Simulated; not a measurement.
# Si3B: a trial structure relaxed

Aim: relax a trial structure of Si3B and see where it ends.

Method: DFT PBE, scalar-relativistic, plane waves, PAW.

### Step 1. The starting structure

It takes space group P4/mmm (No. 123, tetragonal). Conventional cell: a = 3.776 Å, b = 3.776 Å, c = 3.985 Å, α = 90.00°, β = 90.00°, γ = 90.00°. Around Si (site symmetry 4/mmm) lie 4 B at 2.67 Å and 8 Si at 2.74 Å. Si (site symmetry mmm) has 8 Si at 2.67 to 2.74 Å and 4 B at 2.74 Å as nearest neighbours. Around B (site symmetry 4/mmm) lie 12 Si at 2.67 to 2.74 Å.

As a file:

```
CELL_PARAMETERS angstrom
3.77612 0.00000 0.00000
0.00000 3.77612 0.00000
0.00000 0.00000 3.98499
ATOMIC_POSITIONS crystal
Si 0.00000 0.00000 0.50000
Si 0.00000 0.50000 0.00000
Si 0.50000 0.00000 0.00000
B 0.50000 0.50000 0.50000
```

Recipe of the guess: random cell by space group and Wyckoff sites (P4/mmm, No. 123). Its size is a rough estimate.

### Step 2. The guess as it stands, on a coarse mesh

input.yaml reads:

```yaml
crystal:
  lattice:
    - [3.77611553, 0.0, 0.0]
    - [0.0, 3.77611553, 0.0]
    - [0.0, 0.0, 3.98499334]
  atoms:
    - { symbol: Si, position: [0.0, 0.0, 0.5] }
    - { symbol: Si, position: [0.0, 0.5, 0.0] }
    - { symbol: Si, position: [0.5, 0.0, 0.0] }
    - { symbol: B, position: [0.5, 0.5, 0.5] }
basis:
  ecutwfc: 420
kpoints:
  mp_grid: { grid: [4, 4, 4] }
hamiltonian:
  xc: pbe
scf:
  occupations: { method: gaussian, width: 0.1 }
  lower_state_search: "off"
output:
  forces: true
  stress: true
  eigenvalues: true
```

Command:

```bash
$ dft run input.yaml --threads 1 --pin off --max-ram 2560MiB --backend cpu --events-out ev --progress --plain --runs-dir out
```

What it wrote, shortened:

```text
[...]
SCF converged after 6 iterations
Free energy (F): -2059.361353 eV
[...]
E sigma→0 (E₀):  -2059.355058 eV
Entropy (-TS):   -0.012590 eV (-3.148 meV/atom)
Fermi energy:    9.324250 eV
[...]
--- Forces (eV/Å), atoms counted from 1 ---
  atom   1  Si    -0.00000000     0.00000000     0.00000000
  atom   2  Si     0.00000000     0.00000000     0.00000000
  atom   3  Si    -0.00000000    -0.00000000     0.00000000
  atom   4  B      0.00000000    -0.00000000     0.00000000
[...]
--- Stress (GPa, compression-positive) ---
       -9.778092       0.000000       0.000000
        0.000000      -9.778092       0.000000
        0.000000       0.000000     -14.705667
  P = ⅓ Tr σ = -11.4206 GPa (-114.206 kbar)
--- Band table (eV; the first three rows and the last of 18) ---
  k-point 0: bands = ["-4.5246", "4.0199", "4.5304", "4.7089", "4.7089", "5.6982", "5.8651", "11.7627", "11.7627", "11.9655", "13.0086", "13.3564", "13.3564", "14.7595", "14.7595", "15.3071"]
[...]
```

It took 1.5 s on 1 thread of Intel Xeon at 2.70GHz, shared host; peak memory 0.31 GiB.

The probe gives pressure -11.4 GPa, largest force 0.00 eV/Å, gap on this mesh none (metal). A guess like this is first relaxed loosely on the coarse mesh.

### Step 3. Coarse relaxation

Changes to input.yaml since step 2:

```diff
@@ -23 +23,6 @@
   eigenvalues: true
+relax:
+  adjacent_minimum: "off"
+  f_tol: 0.04
+  max_steps: 70
+  cell: { stress_tol: 0.4 }
```

Command:

```bash
$ dft run input.yaml --threads 1 --pin off --max-ram 2560MiB --backend cpu --events-out ev --progress --plain --runs-dir out
```

What it wrote:

```text
Warning: RAYON_NUM_THREADS=1 ignored (pool sized by the plan → 1); use --threads N
Engine: dft, x86_64-unknown-linux-gnu
Pseudopotentials: kind: paw
Pseudopotential: Si, paw, valence charge 4, recommended cutoff 420 eV (normal), Si.paw
Pseudopotential: B, paw, valence charge 3, recommended cutoff 420 eV (normal), B.paw
Functional definition: PBE
  parameter kappa = 0.804
  parameter beta = 0.06672455060314922
  exchange = pbe_x(kappa = kappa, mu = beta*pi^2/3)
  correlation = pbe_c(beta = beta)
Crystal: 4 atoms, lattice volume = 56.822 Å³
Basis set: ecut = 420 eV, 1101 PW (Γ), exchange–correlation on 54×54×54 points (8 copies of the dense FFT grid, shifted against one another)
Bands: 12, of which v1, the nominal top of the filled ones, is band 8 counted from 1 (7 counted from 0)
Symmetry: 16 space group operations
Space group: P4/mmm (ITA 123), of the structure as read, at distance tolerance 3.8e-5 Å
k-points: 18 of 64
Non-local potential: Si, projectors of the file, l = 0: 2, l = 1: 2, l = 2: 2
Non-local potential: B, projectors of the file, l = 0: 2, l = 1: 2, l = 2: 1
PAW form: soft (Blöchl's): semilocal exchange-correlation on the pseudo side does not see the compensation charge
PAW one-centre angular grid: Si, 110 points (default); XC on 64 Gauss nodes
PAW one-centre angular grid: B, 110 points (default); XC on 64 Gauss nodes
Initial density: superposition of atomic densities (neutral atoms: chi_scale 0, normalization atom), corrected by the library's trained network
Initial wavefunctions: pseudopotential atomic-orbital guess
Functional: x = pbe(κ = 0.804, μ = 0.2195149727645171), c = pbe(β = 0.06672455060314922)
SCF iter   1: F=—  HF=-2059.362455 eV  |F-HF|=—  |Δ(HF+E_count)|=         —  Δρ=3.51e-3  dr2=7.27e-3  ethr=1.77e-3  ⟨swp⟩=5.6  Hψ=3026  notcnv=0
automatic band count: the SCF goes on with 16 bands, as 12 were too few: the levels above may hold too much charge
preconditioner: auto → none  [metal: Δε(μ)=0.049 eV  Ē_g=9.666 eV  σ=0.100 eV  W_gap=0.26  n_scr=6 (ndim 8)  ℏωp=19.1 eV  f_vac=0.000  D(μ)=2.47/eV (n_scr^D=18)  sad-step TF]
SCF iter   2: F=—  HF=-2059.361922 eV  |F-HF|=—  |Δ(HF+E_count)|=   5.33e-4  Δρ=2.15e-3  dr2=2.89e-3  ethr=4.85e-5  ⟨swp⟩=1.1  Hψ=437  notcnv=0  defer=1
SCF iter   3: F=—  HF=-2059.361324 eV  |F-HF|=—  |Δ(HF+E_count)|=   5.97e-4  Δρ=1.45e-4  dr2=1.97e-5  ethr=1.93e-5  ⟨swp⟩=2.5  Hψ=375  notcnv=0  defer=1
SCF iter   4: F=—  HF=-2059.361352 eV  |F-HF|=—  |Δ(HF+E_count)|=   2.77e-5  Δρ=5.14e-5  dr2=5.53e-7  ethr=1.32e-7  ⟨swp⟩=2.5  Hψ=378  notcnv=0  defer=1
iter 5 did not close the SCF: its close was put off for the readings that it lacked (scf_convergence_deferred on its scf_iter line)
SCF iter   5: F=-2059.361353 eV  HF=-2059.361353 eV  |F-HF|=3.01e-8  |Δ(HF+E_count)|=   9.55e-7  Δρ=7.16e-6  dr2=4.86e-8  ethr=3.69e-9  ⟨swp⟩=2.3  Hψ=388  notcnv=0  defer=1
SCF iter   6: F=-2059.361353 eV  HF=-2059.361353 eV  |F-HF|=5.84e-10  |Δ(HF+E_count)|=   9.89e-9  Δρ=1.08e-6  dr2=9.60e-10  ethr=3.24e-10  ⟨swp⟩=4.9  Hψ=1305  notcnv=0
SCF 1 converged in 6 iterations: F = -2059.361353 eV  dr2 = 9.60e-10
relax step   1: F+E_penalty+E_count = -2059.36135300 eV  Δ(F+E_penalty+E_count) = +0.000e0 eV  max|allowed force component| = 1.874e-30 eV/Å  Δτ_max = 0.0000 Å  P = -11.421 GPa  Ω = 56.822 Å³  (6 SCF iters, dr2 threshold 1.00e-7 eV, accepted)
Crystal: 4 atoms, lattice volume = 51.518 Å³
Basis set: ecut = 420 eV, 1021 PW (Γ), exchange–correlation on 54×54×54 points (8 copies of the dense FFT grid, shifted against one another)
Bands: 16, of which v1, the nominal top of the filled ones, is band 8 counted from 1 (7 counted from 0)
Initial density: handed on by an earlier stage of this run
Initial wavefunctions: those handed on with the density
iter 1 solved again at ethr=5.01e-5 eV; its pass at ethr=3.10e-3 eV (dr2=7.52e-3 eV) is discarded
SCF iter   1: F=—  HF=-2059.712546 eV  |F-HF|=—  |Δ(HF+E_count)|=         —  Δρ=4.01e-3  dr2=7.46e-3  ethr=5.01e-5  ⟨swp⟩=1.1  Hψ=1974  notcnv=0
preconditioner: auto → none  [insulator: Δε(μ)=0.167 eV  Ē_g=10.355 eV  σ=0.100 eV  W_gap=0.68  n_scr=6 (ndim 8)  ℏωp=20.0 eV  f_vac=0.000  D(μ)=1.10/eV (n_scr^D=6)  ε∞_Penn≈4.7]
SCF iter   2: F=—  HF=-2059.710292 eV  |F-HF|=—  |Δ(HF+E_count)|=   2.25e-3  Δρ=1.79e-3  dr2=1.34e-3  ethr=4.97e-5  ⟨swp⟩=1.0  Hψ=288  notcnv=0
SCF iter   3: F=—  HF=-2059.709852 eV  |F-HF|=—  |Δ(HF+E_count)|=   4.40e-4  Δρ=1.44e-4  dr2=1.02e-5  ethr=8.95e-6  ⟨swp⟩=1.6  Hψ=352  notcnv=0
SCF iter   4: F=—  HF=-2059.709875 eV  |F-HF|=—  |Δ(HF+E_count)|=   2.38e-5  Δρ=2.88e-5  dr2=2.25e-7  ethr=6.79e-8  ⟨swp⟩=2.2  Hψ=402  notcnv=0
iter 5 did not close the SCF: its close was put off for the readings that it lacked (scf_convergence_deferred on its scf_iter line)
SCF iter   5: F=-2059.709876 eV  HF=-2059.709876 eV  |F-HF|=1.12e-9  |Δ(HF+E_count)|=   8.23e-8  Δρ=2.89e-6  dr2=1.62e-9  ethr=1.50e-9  ⟨swp⟩=2.1  Hψ=431  notcnv=0
SCF iter   6: F=-2059.709876 eV  HF=-2059.709876 eV  |F-HF|=4.55e-12  |Δ(HF+E_count)|=   1.28e-9  Δρ=2.64e-7  dr2=1.53e-11  ethr=1.08e-11  ⟨swp⟩=1.1  Hψ=809  notcnv=0
the search or the solves at the SCF's close seem to have found levels that the self-consistency loop had missed (the run counts 2). By its estimate they hold under 1e-12 electrons; where the run keeps them, the occupations were computed again with them
SCF 2 converged in 6 iterations: F = -2059.709876 eV  dr2 = 1.53e-11
relax step   2: F+E_penalty+E_count = -2059.70987556 eV  Δ(F+E_penalty+E_count) = -3.485e-1 eV  max|allowed force component| = 4.536e-30 eV/Å  Δτ_max = 0.0000 Å  P = -6.341 GPa  Ω = 51.518 Å³  energy of the carried Pulay correction = +1.631e-3 eV  (6 SCF iters, dr2 threshold 4.00e-7 eV, accepted)
Crystal: 4 atoms, lattice volume = 48.346 Å³
Basis set: ecut = 420 eV, 941 PW (Γ), exchange–correlation on 54×54×54 points (8 copies of the dense FFT grid, shifted against one another)
iter 1 solved again at ethr=3.28e-5 eV; its pass at ethr=3.10e-3 eV (dr2=4.92e-3 eV) is discarded
SCF iter   1: F=—  HF=-2059.784448 eV  |F-HF|=—  |Δ(HF+E_count)|=         —  Δρ=2.99e-3  dr2=5.03e-3  ethr=3.28e-5  ⟨swp⟩=1.0  Hψ=1962  notcnv=0
preconditioner: auto → none  [metal: Δε(μ)=0.058 eV  Ē_g=10.837 eV  σ=0.100 eV  W_gap=0.30  n_scr=6 (ndim 8)  ℏωp=20.7 eV  f_vac=0.000  D(μ)=1.90/eV (n_scr^D=18)]
SCF iter   2: F=—  HF=-2059.782643 eV  |F-HF|=—  |Δ(HF+E_count)|=   1.81e-3  Δρ=1.24e-3  dr2=6.75e-4  ethr=3.28e-5  ⟨swp⟩=1.9  Hψ=371  notcnv=0
SCF iter   3: F=—  HF=-2059.782374 eV  |F-HF|=—  |Δ(HF+E_count)|=   2.69e-4  Δρ=1.74e-4  dr2=8.27e-6  ethr=4.50e-6  ⟨swp⟩=2.2  Hψ=424  notcnv=0
SCF iter   4: F=—  HF=-2059.782388 eV  |F-HF|=—  |Δ(HF+E_count)|=   1.36e-5  Δρ=2.30e-5  dr2=1.06e-7  ethr=5.52e-8  ⟨swp⟩=2.1  Hψ=417  notcnv=0
iter 5 did not close the SCF: its close was put off for the readings that it lacked (scf_convergence_deferred on its scf_iter line)
SCF iter   5: F=-2059.782388 eV  HF=-2059.782388 eV  |F-HF|=2.09e-10  |Δ(HF+E_count)|=   7.45e-8  Δρ=2.19e-6  dr2=1.14e-9  ethr=7.05e-10  ⟨swp⟩=2.1  Hψ=425  notcnv=0
SCF iter   6: F=-2059.782388 eV  HF=-2059.782388 eV  |F-HF|=3.27e-11  |Δ(HF+E_count)|=  4.01e-10  Δρ=3.58e-7  dr2=6.23e-11  ethr=7.57e-12  ⟨swp⟩=1.1  Hψ=803  notcnv=0
SCF 3 converged in 6 iterations: F = -2059.782388 eV  dr2 = 6.23e-11
relax step   3: F+E_penalty+E_count = -2059.78238759 eV  Δ(F+E_penalty+E_count) = -7.251e-2 eV  max|allowed force component| = 1.726e-31 eV/Å  Δτ_max = 0.0000 Å  P = +0.534 GPa  Ω = 48.346 Å³  energy of the carried Pulay correction = +2.657e-3 eV  (6 SCF iters, dr2 threshold 4.00e-7 eV, accepted)
Crystal: 4 atoms, lattice volume = 48.651 Å³
Basis set: ecut = 420 eV, 949 PW (Γ), exchange–correlation on 54×54×54 points (8 copies of the dense FFT grid, shifted against one another)
iter 1 solved again at ethr=4.72e-6 eV; its pass at ethr=3.10e-3 eV (dr2=7.08e-4 eV) is discarded
SCF iter   1: F=—  HF=-2059.796929 eV  |F-HF|=—  |Δ(HF+E_count)|=         —  Δρ=1.23e-3  dr2=7.00e-4  ethr=4.72e-6  ⟨swp⟩=2.2  Hψ=1863  notcnv=0
preconditioner: auto → none  [insulator: Δε(μ)=0.229 eV  Ē_g=10.772 eV  σ=0.100 eV  W_gap=0.52  n_scr=6 (ndim 8)  ℏωp=20.6 eV  f_vac=0.000  D(μ)=2.15/eV (n_scr^D=18)  ε∞_Penn≈4.7]
SCF iter   2: F=—  HF=-2059.796783 eV  |F-HF|=—  |Δ(HF+E_count)|=   1.46e-4  Δρ=5.42e-4  dr2=1.12e-4  ethr=4.67e-6  ⟨swp⟩=1.1  Hψ=291  notcnv=0
SCF iter   3: F=—  HF=-2059.796779 eV  |F-HF|=—  |Δ(HF+E_count)|=   4.61e-6  Δρ=5.29e-5  dr2=9.13e-7  ethr=7.48e-7  ⟨swp⟩=1.3  Hψ=320  notcnv=0
iter 4 did not close the SCF: its close was put off for the readings that it lacked (scf_convergence_deferred on its scf_iter line)
SCF iter   4: F=-2059.796779 eV  HF=-2059.796779 eV  |F-HF|=1.04e-8  |Δ(HF+E_count)|=   1.07e-7  Δρ=9.20e-6  dr2=1.59e-8  ethr=6.08e-9  ⟨swp⟩=2.4  Hψ=399  notcnv=0
iter 5 did not close the SCF: its close was put off for the readings that it lacked (scf_convergence_deferred on its scf_iter line)
SCF iter   5: F=-2059.796779 eV  HF=-2059.796779 eV  |F-HF|=6.18e-11  |Δ(HF+E_count)|=   1.17e-8  Δρ=9.19e-7  dr2=1.97e-10  ethr=1.06e-10  ⟨swp⟩=2.3  Hψ=428  notcnv=0
SCF iter   6: F=-2059.796779 eV  HF=-2059.796779 eV  |F-HF|=1.82e-12  |Δ(HF+E_count)|=  9.96e-11  Δρ=5.83e-8  dr2=2.22e-12  ethr=1.31e-12  ⟨swp⟩=1.0  Hψ=763  notcnv=0
SCF 4 converged in 6 iterations: F = -2059.796779 eV  dr2 = 2.22e-12
relax step   4: F+E_penalty+E_count = -2059.79677867 eV  Δ(F+E_penalty+E_count) = -1.439e-2 eV  max|allowed force component| = 1.578e-30 eV/Å  Δτ_max = 0.0000 Å  P = -0.254 GPa  Ω = 48.651 Å³  energy of the carried Pulay correction = +2.573e-3 eV  (6 SCF iters, dr2 threshold 4.00e-7 eV, accepted)
Crystal: 4 atoms, lattice volume = 48.555 Å³
iter 1 solved again at ethr=2.45e-8 eV; its pass at ethr=3.10e-3 eV (dr2=3.68e-6 eV) is discarded
SCF iter   1: F=—  HF=-2059.796916 eV  |F-HF|=—  |Δ(HF+E_count)|=         —  Δρ=8.65e-5  dr2=3.65e-6  ethr=2.45e-8  ⟨swp⟩=2.4  Hψ=1704  notcnv=0
preconditioner: auto → none  [insulator: Δε(μ)=0.240 eV  Ē_g=10.788 eV  σ=0.100 eV  W_gap=0.56  n_scr=6 (ndim 8)  ℏωp=20.6 eV  f_vac=0.000  D(μ)=2.18/eV (n_scr^D=18)  ε∞_Penn≈4.7]
SCF iter   2: F=—  HF=-2059.796928 eV  |F-HF|=—  |Δ(HF+E_count)|=   1.12e-5  Δρ=3.60e-5  dr2=5.40e-7  ethr=2.43e-8  ⟨swp⟩=1.9  Hψ=389  notcnv=0
iter 3 did not close the SCF: its close was put off for the readings that it lacked (scf_convergence_deferred on its scf_iter line)
SCF iter   3: F=-2059.796927 eV  HF=-2059.796927 eV  |F-HF|=1.98e-9  |Δ(HF+E_count)|=   2.67e-7  Δρ=3.80e-6  dr2=4.17e-9  ethr=3.60e-9  ⟨swp⟩=2.0  Hψ=418  notcnv=0
iter 4 did not close the SCF: its close was put off for the readings that it lacked (scf_convergence_deferred on its scf_iter line)
SCF iter   4: F=-2059.796927 eV  HF=-2059.796927 eV  |F-HF|=2.32e-11  |Δ(HF+E_count)|=   1.59e-9  Δρ=6.18e-7  dr2=9.35e-11  ethr=2.78e-11  ⟨swp⟩=2.3  Hψ=427  notcnv=0
iter 5 did not close the SCF: its close was put off for the readings that it lacked (scf_convergence_deferred on its scf_iter line)
SCF iter   5: F=-2059.796927 eV  HF=-2059.796927 eV  |F-HF|=4.55e-13  |Δ(HF+E_count)|=  4.14e-11  Δρ=5.43e-8  dr2=4.95e-13  ethr=1.00e-12  ⟨swp⟩=2.0  Hψ=430  notcnv=0
SCF iter   6: F=-2059.796927 eV  HF=-2059.796927 eV  |F-HF|=0.00e0  |Δ(HF+E_count)|=  4.55e-13  Δρ=2.16e-9  dr2=1.78e-15  ethr=1.00e-12  ⟨swp⟩=1.0  Hψ=648  notcnv=0
SCF 5 converged in 6 iterations: F = -2059.796927 eV  dr2 = 1.78e-15
relax step   5: F+E_penalty+E_count = -2059.79692744 eV  Δ(F+E_penalty+E_count) = -1.488e-4 eV  max|allowed force component| = 5.670e-31 eV/Å  Δτ_max = 0.0000 Å  P = -0.012 GPa  Ω = 48.555 Å³  energy of the carried Pulay correction = +2.606e-3 eV  (6 SCF iters, dr2 threshold 4.00e-7 eV, accepted)
Basis set: ecut = 420 eV, 949 PW (Γ), exchange–correlation on 50×50×50 points (8 copies of the dense FFT grid, shifted against one another)
Initial wavefunctions: pseudopotential atomic-orbital guess (no wavefunctions were taken with the density)
iter 1 solved again at ethr=6.73e-8 eV; its pass at ethr=3.10e-3 eV (dr2=1.01e-5 eV) is discarded
SCF iter   1: F=—  HF=-2059.795453 eV  |F-HF|=—  |Δ(HF+E_count)|=         —  Δρ=1.05e-4  dr2=5.50e-7  ethr=6.73e-8  ⟨swp⟩=3.0  Hψ=2462  notcnv=0
SCF iter   2: F=—  HF=-2059.795477 eV  |F-HF|=—  |Δ(HF+E_count)|=   2.44e-5  Δρ=5.38e-5  dr2=1.30e-7  ethr=3.67e-9  ⟨swp⟩=2.7  Hψ=432  notcnv=0
iter 3 did not close the SCF: its close was put off for the readings that it lacked (scf_convergence_deferred on its scf_iter line)
SCF iter   3: F=-2059.795478 eV  HF=-2059.795478 eV  |F-HF|=3.54e-9  |Δ(HF+E_count)|=   1.21e-6  Δρ=3.39e-6  dr2=1.19e-9  ethr=8.67e-10  ⟨swp⟩=2.0  Hψ=405  notcnv=0
iter 4 did not close the SCF: its close was put off for the readings that it lacked (scf_convergence_deferred on its scf_iter line)
SCF iter   4: F=-2059.795478 eV  HF=-2059.795478 eV  |F-HF|=9.09e-13  |Δ(HF+E_count)|=   3.80e-9  Δρ=1.60e-7  dr2=5.26e-12  ethr=7.90e-12  ⟨swp⟩=2.4  Hψ=426  notcnv=0
iter 5 did not close the SCF: its close was put off for the readings that it lacked (scf_convergence_deferred on its scf_iter line)
SCF iter   5: F=-2059.795478 eV  HF=-2059.795478 eV  |F-HF|=4.55e-13  |Δ(HF+E_count)|=  2.27e-12  Δρ=2.06e-8  dr2=3.07e-13  ethr=1.00e-12  ⟨swp⟩=1.0  Hψ=288  notcnv=0
iter 6 did not close the SCF: its close was put off for the readings that it lacked (scf_convergence_deferred on its scf_iter line)
SCF iter   6: F=-2059.795478 eV  HF=-2059.795478 eV  |F-HF|=4.55e-13  |Δ(HF+E_count)|=  4.55e-13  Δρ=4.93e-9  dr2=6.44e-15  ethr=1.00e-12  ⟨swp⟩=1.0  Hψ=288  notcnv=0
SCF iter   7: F=-2059.795478 eV  HF=-2059.795478 eV  |F-HF|=0.00e0  |Δ(HF+E_count)|=  4.55e-13  Δρ=5.06e-10  dr2=1.39e-16  ethr=1.00e-12  ⟨swp⟩=1.0  Hψ=648  notcnv=0
SCF 6 converged in 7 iterations: F = -2059.795478 eV  dr2 = 1.39e-16
relax step   6: F+E_penalty+E_count = -2059.79547821 eV  Δ(F+E_penalty+E_count) = +1.449e-3 eV  max|allowed force component| = 1.134e-30 eV/Å  Δτ_max = 0.0000 Å  P = -0.055 GPa  Ω = 48.555 Å³  stress off target by 1.55e-1 GPa  SCF on the basis re-selected at this cell (its energy is not comparable with the rows above)  (7 SCF iters)
basis re-selected at this cell: Δ(F+E_penalty+E_count) = +1.449e-3 eV, ΔP = -0.043 GPa vs the last step (what re-selecting the basis moved, of the pressure what is left beyond the Pulay correction that the steps carried, after the strain that the cell walked since its last selection, with what the two solves' SCF thresholds leave and, on support functions, any second-order correction that the steps lacked; it is no measure of the basis error at this ecutwfc). The dense FFT grid was sized anew with the basis: this SCF ran on 25×25×25 points, the steps before it on 27×27×27, so part of this shift can come from that change (see relax.cell in the input reference). This SCF's stress stands 1.55e-1 GPa from its target on what of the cell is left free (relax.cell.stress_tol is 4.00e-1 GPa) and its largest allowed force component is 1.13e-30 eV/Å (relax.f_tol is 4.00e-2 eV/Å): within both
SCF converged after 7 iterations
Free energy (F): -2059.795478 eV
Harris-Foulkes:  -2059.795478 eV  (|F-HF|=0.00e0)
Internal energy: -2059.784602 eV  (E = F + TS)
E sigma→0 (E₀):  -2059.790040 eV
Entropy (-TS):   -0.010876 eV (-2.719 meV/atom)
Fermi energy:    11.485150 eV
--- Per-component energies (eV) ---
  E_band       = 79.824108
  E_kinetic    = 168.195092
  E_local      = 8.218013  (includes V_loc(G=0)·N_el)
  E_nonlocal   = 88.915317
  E_hartree    = 2.210776
  E_xc         = -200.118201
  E_vxc        = -181.667911  (∫ρ·V_xc dr)
  E_paw        = -1614.899202  (= ΣΔE_a)
  E_vpaw       = -8.257974  (= ΣTr[D̂ρ^β])
  E_aug_tail   = 0.000018  (compensation charges beyond the density's cutoff)
  E_ewald      = -512.306416
  E_smearing   = -0.010876  (= −TS)
  E_closure    = 0.000000  (closes the sum)
  Σ components = -2059.795478   (vs F -2059.795478, Δ=0.00e0)
--- Forces (eV/Å), atoms counted from 1 ---
  atom   1  Si    -0.00000000    -0.00000000     0.00000000
  atom   2  Si     0.00000000     0.00000000     0.00000000
  atom   3  Si     0.00000000     0.00000000     0.00000000
  atom   4  B     -0.00000000     0.00000000     0.00000000
  max |Σ_I F_I| component: 7.89e-31 eV/Å
--- Stress (GPa, compression-positive) ---
       -0.005466       0.000000       0.000000
        0.000000      -0.005466       0.000000
        0.000000       0.000000      -0.154860
  P = ⅓ Tr σ = -0.0553 GPa (-0.553 kbar)
--- Band table (eV; the first three rows and the last of 18) ---
  k-point 0: bands = ["-3.8603", "5.8240", "5.8344", "5.8344", "7.0946", "7.6565", "7.6695", "14.3695", "14.3704", "14.3704", "15.8247", "15.8266", "15.8266", "16.9124", "16.9124", "16.9207"]
  k-point 1: bands = ["-3.2005", "2.0801", "6.4689", "6.4689", "7.8479", "8.3158", "11.4667", "11.4667", "12.2074", "12.3194", "13.2951", "15.6616", "15.6616", "17.5158", "19.8322", "19.9316"]
  k-point 2: bands = ["-1.5241", "-0.8612", "8.3443", "8.3443", "8.3861", "8.3861", "9.5567", "9.5689", "9.9016", "10.6343", "16.6860", "16.6860", "17.5905", "18.2725", "18.2725", "18.6011"]
  k-point 17: bands = ["3.3701", "3.8235", "3.8235", "3.8245", "4.2533", "4.2546", "4.2546", "4.5702", "18.5786", "18.5896", "18.5896", "21.7631", "21.7828", "22.3775", "22.3775", "22.3912"]
--- Relaxed structure (5 steps of the walk, 5 accepted, 1 SCFs on fresh bases) ---
  F+E_penalty+E_count = -2059.79547821 eV   max|allowed force component| = 1.134e-30 eV/Å   (the final SCF, on the basis selected at the relaxed cell)
  cell:  # Å, volume = 48.5554 Å³
    - [3.6473644900327953, 1.1822964730322818e-33, 0.0]
    - [1.5133394854813204e-33, 3.647364490032795, 0.0]
    - [0.0, 0.0, 3.6498870177442004]
  atoms:
    - { symbol: Si, position: [-6.9929812494036345e-34, -5.050486457902624e-35, 0.49999999999999994] }
    - { symbol: Si, position: [5.040524946151338e-34, 0.49999999999999994, 0.0] }
    - { symbol: Si, position: [0.5, -2.988453525386292e-37, 0.0] }
    - { symbol: B, position: [0.5, 0.49999999999999994, 0.49999999999999994] }
```

Wall time 12 s (1 thread of Intel Xeon at 2.70GHz, shared host); peak memory 0.33 GiB.

Relaxation path:

| step | energy from step 1 (eV/cell) | largest force component (eV/Å) | pressure (GPa) | volume (Å³) |
| --- | --- | --- | --- | --- |
| 1 | 0.0000 | 0.0000 | -11.42 | 56.82 |
| 2 | -0.3485 | 0.0000 | -6.34 | 51.52 |
| 3 | -0.4210 | 0.0000 | 0.53 | 48.35 |
| 4 | -0.4354 | 0.0000 | -0.25 | 48.65 |
| 5 | -0.4356 | 0.0000 | -0.01 | 48.56 |
| 6 | -0.4341 | 0.0000 | -0.06 | 48.56 |

Step 1 is the start. Step 6 repeats the geometry before it on a plane-wave basis chosen anew for that cell, so its energy need not be comparable with the rows above.

|  | before | after | change |
| --- | --- | --- | --- |
| a (Å) | 3.776 | 3.647 | -3.4 % |
| b (Å) | 3.776 | 3.647 | -3.4 % |
| c (Å) | 3.985 | 3.650 | -8.4 % |
| volume (Å³/atom) | 14.21 | 12.14 | -14.5 % |
| shortest distance (Å) | 2.670 | 2.579 | -3.4 % |
| space group (0.01 Å) | P4/mmm | Pm-3m | changed |

Forces and stress were held to the start's 16 operations: a distortion of lower symmetry was not tested.

(Continued in part 2 of 2.)
